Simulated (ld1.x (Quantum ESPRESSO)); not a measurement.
# Pseudopotential generation for promethium: ultrasoft, LDA (PW92)

Task: generate the file, and judge it by its errors in other configurations, its logarithmic derivatives, its ghosts and its cutoff.

The numbers are computed with ld1.x (Quantum ESPRESSO) 7.5 (LDA (PW92), scalar-relativistic, spin-unpolarised reference atom).

### 1 The atom and the settings

Typed settings, in words:

```
element                 : promethium (Pm, Z = 61)
type                    : ultrasoft
frozen core             : [Kr] 4d10
valence charge          : 15
reference configuration : 4f5 5s2 5p6 5d0 6s2 6p0
partial waves           : 5s (bound): rcut 1.85, rcutus 2.20 bohr; 6s (bound): rcut 1.85, rcutus 2.20 bohr; 5p (bound): rcut 2.80, rcutus 2.95 bohr; 6p (bound, empty): rcut 2.80, rcutus 2.95 bohr; 5d (bound, empty): rcut 3.90, rcutus 4.55 bohr; 5d channel at 0.46 Ry: rcut 3.90, rcutus 4.55 bohr; 4f (bound): rcut 1.40, rcutus 1.65 bohr; 4f channel at 4.9 Ry: rcut 1.40, rcutus 1.65 bohr
local potential         : all-electron potential smoothed inside 2.95 bohr (lloc = -2)
core correction         : Bessel-smoothed model core inside 1.70 bohr
augmentation charge     : PSQ, inside the norm-conserving radii
```

The outer shells as boxes (Hund's rule for the drawing; the calculation is spin-unpolarised):

```
[Kr] core
4d [↑↓][↑↓][↑↓][↑↓][↑↓]
4f [↑ ][↑ ][↑ ][↑ ][↑ ][  ][  ]
5s [↑↓]
5p [↑↓][↑↓][↑↓]
5d [  ][  ][  ][  ][  ]
6s [↑↓]
6p [  ][  ][  ]
```

The nodes and maxima of the atom's own shells, from an earlier all-electron run, set the scale for the radii.

All-electron outer shells of the reference configuration (LDA (PW92), scalar-relativistic, ld1.x):

```json
{"shell": "4p", "level (eV)": "-236.17", "outermost node (bohr)": "0.31", "outermost maximum (bohr)": "0.58"}
{"shell": "4d", "level (eV)": "-122.64", "outermost node (bohr)": "0.29", "outermost maximum (bohr)": "0.60"}
{"shell": "5s", "level (eV)": "-41.99", "outermost node (bohr)": "0.70", "outermost maximum (bohr)": "1.29"}
{"shell": "5p", "level (eV)": "-22.76", "outermost node (bohr)": "0.75", "outermost maximum (bohr)": "1.46"}
{"shell": "6s", "level (eV)": "-3.68", "outermost node (bohr)": "1.73", "outermost maximum (bohr)": "3.68"}
{"shell": "4f", "level (eV)": "-2.35", "outermost node (bohr)": "–", "outermost maximum (bohr)": "0.64"}
{"shell": "5d", "level (eV)": "-1.95", "outermost node (bohr)": "0.86", "outermost maximum (bohr)": "2.23"}
{"shell": "6p", "level (eV)": "-1.27", "outermost node (bohr)": "2.09", "outermost maximum (bohr)": "5.02"}
```

### 2 Generating the potential

Pm.in reads:

```
 &input
   title='Pm', zed=61., rel=1, dft='PW', iswitch=3,
   config='[Xe] 4f5 5d0 6s2 6p0',
   nld=4, rlderiv=4.95, eminld=-5.0, emaxld=5.0, deld=0.02
 /
 &inputp
   pseudotype=3, tm=.true., lloc=-2, rcloc=2.95,
   nlcc=.true., new_core_ps=.true., rcore=1.70,
   which_augfun='PSQ', rmatch_augfun_nc=.true.,
   file_pseudopw='Pm.UPF', file_wfcaegen='ae.wfc', file_wfcncgen='nc.wfc', file_beta='beta', file_chi='chi', file_wfcusgen='us.wfc'
 /
8
5S  1  0   2.00   0.00  1.85  2.20  0.0
6S  2  0   2.00   0.00  1.85  2.20  0.0
5P  2  1   6.00   0.00  2.80  2.95  0.0
6P  3  1   0.00   0.00  2.80  2.95  0.0
5D  3  2   0.00   0.00  3.90  4.55  0.0
5D  3  2   0.00   0.46  3.90  4.55  0.0
4F  4  3   5.00   0.00  1.40  1.65  0.0
4F  4  3   0.00   4.90  1.40  1.65  0.0
 &test
   configts(1)='4f5 5s2 5p6 5d0 6s2 6p0'
 /
```

On the command line:

```console
$ ld1.x < Pm.in > Pm.out
```

Output in Pm.out (without the banner and most projector matrices):

```text
     Program LD1 v.7.5
     --------------------------- All-electron run ----------------------------

     Pm
     scalar relativistic calculation

     atomic number is 61.00
     dft =PW   lsd =0 sic =0 latt =0  beta=0.20 tr2=1.0E-14
     Exchange-correlation= PW
                           (   1   4   0   0   0   0   0)
     mesh =1259 r(mesh) = 100.89962 a.u. xmin = -7.00 dx = 0.01250
     1 Ry =  13.60569312 eV, c = 137.03599908

     n l     nl                  e(Ry)          e(Ha)          e(eV)
     1 0     1S 1( 2.00)     -3305.9818     -1652.9909    -44980.1742
     2 0     2S 1( 2.00)      -537.5884      -268.7942     -7314.2626
     2 1     2P 1( 6.00)      -480.3005      -240.1503     -6534.8215
     3 0     3S 1( 2.00)      -117.1905       -58.5952     -1594.4576
     3 1     3P 1( 6.00)       -99.2018       -49.6009     -1349.7099
     4 0     4S 1( 2.00)       -23.2650       -11.6325      -316.5366
     4 1     4P 1( 6.00)       -17.3579        -8.6789      -236.1659
     3 2     3D 1(10.00)       -74.4882       -37.2441     -1013.4630
     5 0     5S 1( 2.00)        -3.0863        -1.5431       -41.9908
     5 1     5P 1( 6.00)        -1.6725        -0.8362       -22.7553
     4 2     4D 1(10.00)        -9.0138        -4.5069      -122.6390
     4 3     4F 1( 5.00)        -0.1724        -0.0862        -2.3452
     5 2     5D 1( 0.00)        -0.1432        -0.0716        -1.9480
     6 0     6S 1( 2.00)        -0.2703        -0.1352        -3.6781
     6 1     6P 1( 0.00)        -0.0931        -0.0465        -1.2661

     final scf error:  7.6E-15 reached in  28 iterations

     Etot =  -20027.031675 Ry,  -10013.515838 Ha, -272481.647137 eV

     Ekin =   21356.967900 Ry,   10678.483950 Ha,  290576.351282 eV
     Encl =  -48710.884856 Ry,  -24355.442428 Ha, -662745.351103 eV
     Eh   =    7769.987543 Ry,    3884.993771 Ha,  105716.066078 eV
     Exc  =    -443.102262 Ry,    -221.551131 Ha,   -6028.713394 eV

     normalization and overlap integrals

     s(1S/1S) =  1.000000  <r> =   0.0232  <r2> =    0.0007  r(max) =   0.0148
     s(2S/2S) =  1.000000  <r> =   0.0990  <r2> =    0.0116  r(max) =   0.0843
     s(2P/2P) =  1.000000  <r> =   0.0871  <r2> =    0.0093  r(max) =   0.0673
     s(3S/3S) =  1.000000  <r> =   0.2608  <r2> =    0.0777  r(max) =   0.2379
     s(3P/3P) =  1.000000  <r> =   0.2590  <r2> =    0.0777  r(max) =   0.2350
     s(4S/4S) =  1.000000  <r> =   0.5932  <r2> =    0.3972  r(max) =   0.5497
     s(4P/4P) =  1.000000  <r> =   0.6282  <r2> =    0.4489  r(max) =   0.5779
     s(3D/3D) =  1.000000  <r> =   0.2363  <r2> =    0.0657  r(max) =   0.1924
     s(5S/5S) =  1.000000  <r> =   1.4389  <r2> =    2.3320  r(max) =   1.2861
     s(5P/5P) =  1.000000  <r> =   1.6957  <r2> =    3.2751  r(max) =   1.4574
     s(4D/4D) =  1.000000  <r> =   0.6887  <r2> =    0.5507  r(max) =   0.6000
     s(4F/4F) =  1.000001  <r> =   1.0667  <r2> =    1.6213  r(max) =   0.6387
     s(5D/5D) =  1.000000  <r> =   3.2826  <r2> =   13.4367  r(max) =   2.2292
     s(6S/6S) =  1.000000  <r> =   4.3168  <r2> =   21.1722  r(max) =   3.6753
     s(6P/6P) =  1.000000  <r> =   5.9968  <r2> =   41.2479  r(max) =   5.0235

     ------------------------ End of All-electron run ------------------------

     --------------------- Generating US pseudopotential ---------------------

      Generating local potential from pseudized AE potential:
      Matching radius rcloc =   2.9500
      Enforcing V''(0)=0 (lloc=-2)

      Local pseudo, rcloc= 2.972 Estimated cut-off energy=     3.70 Ry

      Computing core charge for nlcc:

       r > 1.71 : true rho core
      Core charge pseudized with two Bessel functions
      Integrated core pseudo-charge :   2.18
      Wfc-us  5S rcutus= 2.201  Estimated cut-off energy=    11.23 Ry
      Wfc-us  6S rcutus= 2.201  Estimated cut-off energy=    22.31 Ry
      Wfc-us  5P rcutus= 2.972  Estimated cut-off energy=     9.83 Ry
      Wfc-us  6P rcutus= 2.972  Estimated cut-off energy=    18.42 Ry
      Wfc-us  5D rcutus= 4.545  Estimated cut-off energy=     5.64 Ry
      Wfc-us  5D rcutus= 4.545  Estimated cut-off energy=    10.64 Ry
      Wfc-us  4F rcutus= 1.631  Estimated cut-off energy=    59.65 Ry
      Wfc-us  4F rcutus= 1.631  Estimated cut-off energy=    55.66 Ry

     Q pseudized with Bessel functions
     Expected ecutrho=     299.9471 due to l1=  3   l2=  3

     ------------------- End of pseudopotential generation -------------------

     [... the all-electron block is printed once more ...]


     Computing logarithmic derivative in   4.93028
     Computing logarithmic derivative in   4.93028
     Computing the partial wave expansion
     R is outside the sphere for l=    0 j= 0.00
     R is outside the sphere for l=    0 j= 0.00
     R is outside the sphere for l=    1 j= 0.00
     R is outside the sphere for l=    1 j= 0.00
     R is outside the sphere for l=    2 j= 0.00
     R is outside the sphere for l=    2 j= 0.00
     R is outside the sphere for l=    3 j= 0.00
     R is outside the sphere for l=    3 j= 0.00

     ---------------------- Testing the pseudopotential ----------------------

     Pm
     scalar relativistic calculation

     atomic number is 61.00   valence charge is 15.00
     dft =PW   lsd =0 sic =0 latt =0  beta=0.20 tr2=1.0E-14
     mesh =1259 r(mesh) = 100.89962 xmin = -7.00 dx = 0.01250

     n l     nl             e AE (Ry)        e PS (Ry)    De AE-PS (Ry)
     4 3     4F   1( 5.00)       -0.17237       -0.17235       -0.00002
     1 0     5S   1( 2.00)       -3.08627       -3.08624       -0.00003
     2 1     5P   1( 6.00)       -1.67248       -1.67246       -0.00002
     3 2     5D   1( 0.00)       -0.14317       -0.14316       -0.00001
     2 0     6S   1( 2.00)       -0.27034       -0.27033       -0.00001
     3 1     6P   1( 0.00)       -0.09306       -0.09306       -0.00000

     eps = 8.2E-15  iter =  8

     Etot =  -20027.031675 Ry,  -10013.515838 Ha, -272481.647137 eV
     Etotps =  -142.101719 Ry,     -71.050859 Ha,   -1933.392380 eV

     Ekin =      33.247464 Ry,      16.623732 Ha,     452.354787 eV
     Encl =    -258.716416 Ry,    -129.358208 Ha,   -3520.016155 eV
     Ehrt =     126.212211 Ry,      63.106106 Ha,    1717.204613 eV
     Ecxc =     -20.489339 Ry,     -10.244670 Ha,    -278.771665 eV
     (Ecc =      -2.214250 Ry,      -1.107125 Ha,     -30.126401 eV)
     Epseu=     -22.355639 Ry,     -11.177819 Ha,    -304.163960 eV

     ---------------------- End of pseudopotential test ----------------------
```

Wall time 1.5 s (1 thread of Neoverse-V2, shared host). This counts the later configuration tests of the new file too.

All-electron and pseudo partial waves u(r) = r·R(r), from the program's wave files:

```tsv
r (bohr)	6s AE	6s PS	6p AE	6p PS
0.228	-0.0892	-0.2111	0.0586	0.0453
0.455	0.1554	-0.3722	-0.1050	0.1638
0.682	0.0030	-0.4518	-0.0349	0.3130
0.910	-0.1937	-0.4420	0.0982	0.4407
1.138	-0.2532	-0.3585	0.1743	0.5029
1.365	-0.1977	-0.2310	0.1841	0.4812
1.592	-0.0827	-0.0881	0.1483	0.3858
1.820	0.0508	0.0516	0.0870	0.2464
2.047	0.1777	0.1779	0.0152	0.1005
2.275	0.2876	0.2876	-0.0586	-0.0258
2.502	0.3757	0.3757	-0.1284	-0.1212
2.730	0.4429	0.4429	-0.1923	-0.1919
2.958	0.4907	0.4907	-0.2487	-0.2487
3.185	0.5217	0.5217	-0.2972	-0.2972
3.412	0.5389	0.5389	-0.3381	-0.3381
3.640	0.5446	0.5446	-0.3720	-0.3720
3.868	0.5413	0.5413	-0.3991	-0.3991
4.095	0.5306	0.5306	-0.4198	-0.4198
4.322	0.5145	0.5145	-0.4350	-0.4350
4.550	0.4942	0.4942	-0.4451	-0.4451
4.778	0.4709	0.4709	-0.4508	-0.4508
5.005	0.4457	0.4457	-0.4524	-0.4524
5.232	0.4194	0.4194	-0.4506	-0.4506
5.460	0.3925	0.3925	-0.4459	-0.4459
5.688	0.3655	0.3655	-0.4386	-0.4386
5.915	0.3392	0.3392	-0.4293	-0.4293
```

### 3 Configuration tests

Pm.test.in reads:

```
 &input
   title='Pm', zed=61., rel=1, dft='PW', iswitch=2,
   config='[Xe] 4f5 5d0 6s2 6p0'
 /
 &test
   file_pseudo='Pm.UPF', nconf=10,
   configts(1)='4f5 5s2 5p6 5d0 6s2 6p0',
   configts(2)='4f5 5s2 5p6 5d0 6s1 6p0',
   configts(3)='4f5 5s2 5p6 5d0 6s0 6p0',
   configts(4)='4f4 5s2 5p6 5d0 6s0 6p0',
   configts(5)='4f5 5s2 5p6 5d0 6s1 6p1',
   configts(6)='4f6 5s2 5p6 5d0 6s0 6p0',
   configts(7)='4f5 5s2 5p6 5d0 6s0 6p1',
   configts(8)='4f4 5s2 5p6 5d1 6s1 6p0',
   configts(9)='4f5 5s2 5p6 5d0 6s2 6p0', lsdts(9)=1,
   configts(10)='4f5 5s2 5p6 5d0 6s1 6p0', lsdts(10)=1
 /
```

On the command line:

```console
$ ld1.x < Pm.test.in > Pm.test.out
```

Pm.test.out, the pseudopotential blocks, each with the warnings that came before it:

```text
     ---------------------- Testing the pseudopotential ----------------------

     Pm
     scalar relativistic calculation

     atomic number is 61.00   valence charge is 15.00
     dft =PW   lsd =0 sic =0 latt =0  beta=0.20 tr2=1.0E-14
     mesh =1259 r(mesh) = 100.89962 xmin = -7.00 dx = 0.01250

     n l     nl             e AE (Ry)        e PS (Ry)    De AE-PS (Ry)
     4 3     4F   1( 5.00)       -0.17237       -0.17235       -0.00002
     1 0     5S   1( 2.00)       -3.08627       -3.08624       -0.00003
     2 1     5P   1( 6.00)       -1.67248       -1.67246       -0.00002
     3 2     5D   1( 0.00)       -0.14317       -0.14316       -0.00001
     2 0     6S   1( 2.00)       -0.27034       -0.27033       -0.00001
     3 1     6P   1( 0.00)       -0.09306       -0.09306       -0.00000

     eps = 8.2E-15  iter =  8

     Etot =  -20027.031675 Ry,  -10013.515838 Ha, -272481.647137 eV
     Etotps =  -142.101719 Ry,     -71.050859 Ha,   -1933.392380 eV

     Ekin =      33.247464 Ry,      16.623732 Ha,     452.354787 eV
     Encl =    -258.716416 Ry,    -129.358208 Ha,   -3520.016155 eV
     Ehrt =     126.212211 Ry,      63.106106 Ha,    1717.204613 eV
     Ecxc =     -20.489339 Ry,     -10.244670 Ha,    -278.771665 eV
     (Ecc =      -2.214250 Ry,      -1.107125 Ha,     -30.126401 eV)
     Epseu=     -22.355639 Ry,     -11.177819 Ha,    -304.163960 eV

     ---------------------- End of pseudopotential test ----------------------

     ---------------------- Testing the pseudopotential ----------------------

     Pm
     scalar relativistic calculation

     atomic number is 61.00   valence charge is 15.00
     dft =PW   lsd =0 sic =0 latt =0  beta=0.20 tr2=1.0E-14
     mesh =1259 r(mesh) = 100.89962 xmin = -7.00 dx = 0.01250

     n l     nl             e AE (Ry)        e PS (Ry)    De AE-PS (Ry)
     4 3     4F   1( 5.00)       -0.61925       -0.61794       -0.00131
     1 0     5S   1( 2.00)       -3.53805       -3.53907        0.00101
     2 1     5P   1( 6.00)       -2.12259       -2.12209       -0.00050
     3 2     5D   1( 0.00)       -0.55056       -0.54999       -0.00057
     2 0     6S   1( 1.00)       -0.62951       -0.62992        0.00041
     3 1     6P   1( 0.00)       -0.39792       -0.39899        0.00107

     eps = 1.8E-16  iter =  9

     Etot =  -20026.585585 Ry,  -10013.292792 Ha, -272475.577768 eV
     Etotps =  -141.655334 Ry,     -70.827667 Ha,   -1927.319001 eV
     dEtot_ae =       0.446090 Ry
     dEtot_ps =       0.446385 Ry,   Delta E=      -0.000295 Ry

     Ekin =      32.985059 Ry,      16.492529 Ha,     448.784589 eV
     Encl =    -251.936072 Ry,    -125.968036 Ha,   -3427.764878 eV
     Ehrt =     119.757843 Ry,      59.878922 Ha,    1629.388466 eV
     Ecxc =     -20.199967 Ry,     -10.099984 Ha,    -274.834555 eV
     (Ecc =      -2.214250 Ry,      -1.107125 Ha,     -30.126401 eV)
     Epseu=     -22.262197 Ry,     -11.131099 Ha,    -302.892623 eV

     ---------------------- End of pseudopotential test ----------------------

     Warning: n=4, l=3 expected 0 nodes, found 1
     ---------------------- Testing the pseudopotential ----------------------

     Pm
     scalar relativistic calculation

     atomic number is 61.00   valence charge is 15.00
     dft =PW   lsd =0 sic =0 latt =0  beta=0.20 tr2=1.0E-14
     mesh =1259 r(mesh) = 100.89962 xmin = -7.00 dx = 0.01250

     n l     nl             e AE (Ry)        e PS (Ry)    De AE-PS (Ry)
     4 3     4F   1( 5.00)       -1.13763       -1.13573       -0.00190
     1 0     5S   1( 2.00)       -4.06258       -4.06840        0.00582  !
     2 1     5P   1( 6.00)       -2.64257       -2.64412        0.00156
     3 2     5D   1( 0.00)       -1.01088       -1.01087       -0.00001
     2 0     6S   1( 0.00)       -0.99959       -1.00226        0.00268
     3 1     6P   1( 0.00)       -0.70479       -0.71067        0.00588  !

     eps = 2.8E-16  iter = 10

     Etot =  -20025.766883 Ry,  -10012.883442 Ha, -272464.438765 eV
     Etotps =  -140.835120 Ry,     -70.417560 Ha,   -1916.159422 eV
     dEtot_ae =       1.264792 Ry
     dEtot_ps =       1.266599 Ry,   Delta E=      -0.001807 Ry

     Ekin =      32.424871 Ry,      16.212435 Ha,     441.162843 eV
     Encl =    -244.020588 Ry,    -122.010294 Ha,   -3320.069241 eV
     Ehrt =     112.697833 Ry,      56.348917 Ha,    1533.332133 eV
     Ecxc =     -19.900681 Ry,      -9.950341 Ha,    -270.762559 eV
     (Ecc =      -2.214250 Ry,      -1.107125 Ha,     -30.126401 eV)
     Epseu=     -22.036554 Ry,     -11.018277 Ha,    -299.822597 eV

     ---------------------- End of pseudopotential test ----------------------
```

7 tests gave no usable energy difference (4f4 5s2 5p6 5d0 6s0 6p0; 4f5 5s2 5p6 5d0 6s1 6p1; 4f6 5s2 5p6 5d0 6s0 6p0; 4f5 5s2 5p6 5d0 6s0 6p1; others); the test run stopped with "negative rho".

Excitation and ionisation energies from 4f5 5s2 5p6 5d0 6s2 6p0, with the error of the potential. A star marks tests that logged a warning.

```tsv
valence configuration	charge	ΔE all-electron (eV)	error AE − PS (meV)
4f5 5s2 5p6 5d0 6s1 6p0	+1	6.069	-4.0
4f5 5s2 5p6 5d0 6s0 6p0 *	+2	17.208	-25
```

### 4 Logarithmic derivatives

Taken from the files of the generation run. The phase is arctan(r·u′/u) with u = r·R, unwrapped, with energies in Ry. A pole is an energy at which the radial function vanishes at the test radius. The pseudo phase is shifted by a multiple of π to meet the all-electron one at the reference energy. Levels narrower than the energy grid can be missing from the poles. The last column is the largest difference on the grid between −1 and +1 Ry.

```tsv
channel	radius (bohr)	reference (Ry)	poles AE	poles PS	window around the reference with phases within 0.05 rad (Ry)	largest difference near zero (rad)
s	4.93	-0.27	-3.09, 0.08, 2.39	-3.09, 0.08, 2.38	below 3.8	0.001
p	4.93	-0.09	-1.67, 0.57, 3.05	-1.67, 0.57, 2.94	below 1.5	0.002
d	4.93	-0.14	-0.03, 1.56, 4.27	-0.03, 1.31, 4.49	below 0.7	0.052
f	4.93	-0.17	-0.17, 1.21, 3.19	-0.17, 1.27, 3.27	below 0.4	0.066
```

Phases (rad) along the scan:

```tsv
E (Ry)	f AE	f PS	s AE	s PS
-5.00	1.482	1.482	1.477	1.477
-4.48	1.477	1.477	1.471	1.471
-3.96	1.472	1.472	1.464	1.464
-3.44	1.465	1.465	1.455	1.455
-2.92	1.456	1.456	-1.697	-1.697
-2.40	1.446	1.446	-1.713	-1.713
-1.88	1.431	1.431	-1.736	-1.736
-1.36	1.410	1.410	-1.777	-1.777
-0.84	1.376	1.376	-1.883	-1.883
-0.32	1.300	1.300	-3.586	-3.586
0.20	-2.062	-2.055	-4.774	-4.774
0.72	-4.255	-4.201	-5.045	-5.045
1.24	-4.723	-4.700	-7.202	-7.203
1.76	-4.972	-4.902	-7.735	-7.735
2.28	-7.429	-7.083	-7.840	-7.840
2.80	-7.782	-7.759	-7.907	-7.907
3.32	-7.873	-7.863	-7.998	-8.001
3.84	-7.962	-7.953	-8.448	-8.494
4.36	-8.355	-8.329	-10.717	-10.735
4.88	-10.766	-10.766	-10.902	-10.908
```

### 5 Cutoff and ghost test in a Bessel basis

A separate test, outside the generator: the pseudo-atom's Hamiltonian at the reference potential is diagonalised in spherical Bessel functions j_l(qr) that vanish at 20 bohr, with q² up to the cutoff.

All-electron valence levels (Ry): 5s -3.0863, 6s -0.2703, 5p -1.6725, 6p -0.0931, 5d -0.1432, 4f -0.1724. The lowest levels of each channel (Ry) by cutoff; the last column sums, over occupied levels, occupation times the distance from the level at 400 Ry. A positive value at high cutoff is not a bound level.

```tsv
cutoff (Ry)	s #1	s #2	p #1	p #2	d #1	f #1	Σ f·Δε (mRy)
8	-3.0755	-0.2596	-1.6707	-0.0753	-0.1432	0.0930	1380.4
12	-3.0859	-0.2675	-1.6722	-0.0878	-0.1432	0.0930	1335.0
21	-3.0862	-0.2703	-1.6725	-0.0928	-0.1432	0.0930	1327.3
30	-3.0863	-0.2703	-1.6725	-0.0930	-0.1432	0.0183	953.7
45	-3.0863	-0.2703	-1.6725	-0.0930	-0.1432	-0.1679	22.3
50	-3.0863	-0.2703	-1.6725	-0.0930	-0.1432	-0.1709	7.6
55	-3.0863	-0.2703	-1.6725	-0.0930	-0.1432	-0.1714	5.1
80	-3.0863	-0.2703	-1.6725	-0.0930	-0.1432	-0.1722	0.9
100	-3.0863	-0.2703	-1.6725	-0.0930	-0.1432	-0.1723	0.5
400	-3.0863	-0.2703	-1.6725	-0.0930	-0.1432	-0.1724	0.0
```

The sum stays within 10 mRy from 50 Ry and within 1 mRy from 80 Ry. The sum leaves out empty levels, which can need more. Ghost test: no level below the all-electron spectrum of its channel (s, p, d, f tested).

### 6 What came out

| quantity | value |
| --- | --- |
| cutoffs for 10 and 1 mRy, occupied levels | 50 Ry and 80 Ry |
| bound ghosts | none found |
| largest test error (AE − PS) | -25 meV, for 4f5 5s2 5p6 5d0 6s0 6p0 (this test logged a warning) (7 tests unsolved) |
| largest phase difference near zero energy, channels read | 0.066 rad |
| lowest eigenvalue of the overlap (Bessel basis) | 0.078 (p) |
| density cutoff estimated by the generator | 300 Ry |

By total energies transferability is good where solved: the largest error is 25 meV on 17.2 eV, for 4f5 5s2 5p6 5d0 6s0 6p0. The test run broke off, so later configurations gave nothing; the verdict rests on few tests. By its cutoff, 50 Ry for the looser tolerance, it is of middling hardness. The slowest occupied level is 4f: taken alone it needs 70 Ry to come within 1 mRy, against 18 Ry for 6s. No bound ghost shows below the valence levels. Of the channels read, f scatters worst near zero energy, by up to 0.07 rad.
